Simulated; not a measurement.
C₃H₇I, SMILES CC(C)I, a ladder of methods at one geometry

With the DFT code, driven from Python.

Typed at the interpreter:
```pycon
>>> import warnings
>>> import dft as az
>>> from ase import Atoms
>>> config = {
...     "basis": "def2-SVP",
... }
>>> warnings.simplefilter("ignore", az.DeckWarning)
>>> atoms = Atoms(["C", "C", "C", "I", "H", "H", "H", "H", "H", "H", "H"], positions=[
...     [0.0561, 0.8321, -0.9357],
...     [-0.2581, -0.4646, -0.265],
...     [0.3725, -0.5146, 1.0967],
...     [-2.3067, -0.7604, -0.0664],
...     [-0.4498, 0.9039, -1.9591],
...     [-0.3912, 1.7311, -0.3664],
...     [1.1102, 1.0421, -1.0704],
...     [0.1936, -1.2482, -0.8939],
...     [0.0266, 0.2829, 1.8182],
...     [0.2337, -1.4818, 1.6188],
...     [1.4785, -0.3795, 1.0439],
... ])
>>> mol = az.Crystal.molecule_from_ase(atoms)
>>> job = mol.calculation().basis(gaussian=config["basis"])
>>> methods = ["mp2", "ccsd", "ccsd_t"]
>>> reports = [job.correlation(m).run().report for m in methods]
>>> print(f"Hartree-Fock reference {reports[0]['reference_energy_ev'] / 27.211386246:.6f} Ha")
Hartree-Fock reference -414.234911 Ha
>>> best = reports[-1]["free_energy_ev"] - reports[-1]["reference_energy_ev"]
>>> for method, each in zip(methods, reports):
...     gained = each["free_energy_ev"] - each["reference_energy_ev"]
...     print(f"{method:8s} total {each['free_energy_ev'] / 27.211386246:.6f} Ha  correlation {gained:9.4f} eV  ({100 * gained / best:.1f} % of the last)")
...
mp2      total -414.798005 Ha  correlation  -15.3226 eV  (89.5 % of the last)
ccsd     total -414.846055 Ha  correlation  -16.6301 eV  (97.2 % of the last)
ccsd_t   total -414.863943 Ha  correlation  -17.1168 eV  (100.0 % of the last)
```

Reading the output:
- These settings explore the input space; basis and method may be short of convergence.
- The geometry is a force-field or estimated start, not a minimum of this method, and the basis set is short of its limit. A lower total doesn't mark the better method: functionals have no common bound, and MP2 and coupled cluster aren't variational.
- def2 sets replace the cores of elements past krypton by effective core potentials.
- Inner cores stay frozen; a filled d shell under the valence of the heavier atoms is correlated with it.
- Run time: 28 s on 1 thread of Arm Neoverse V2 (shared host), peak memory 0.61 GiB.
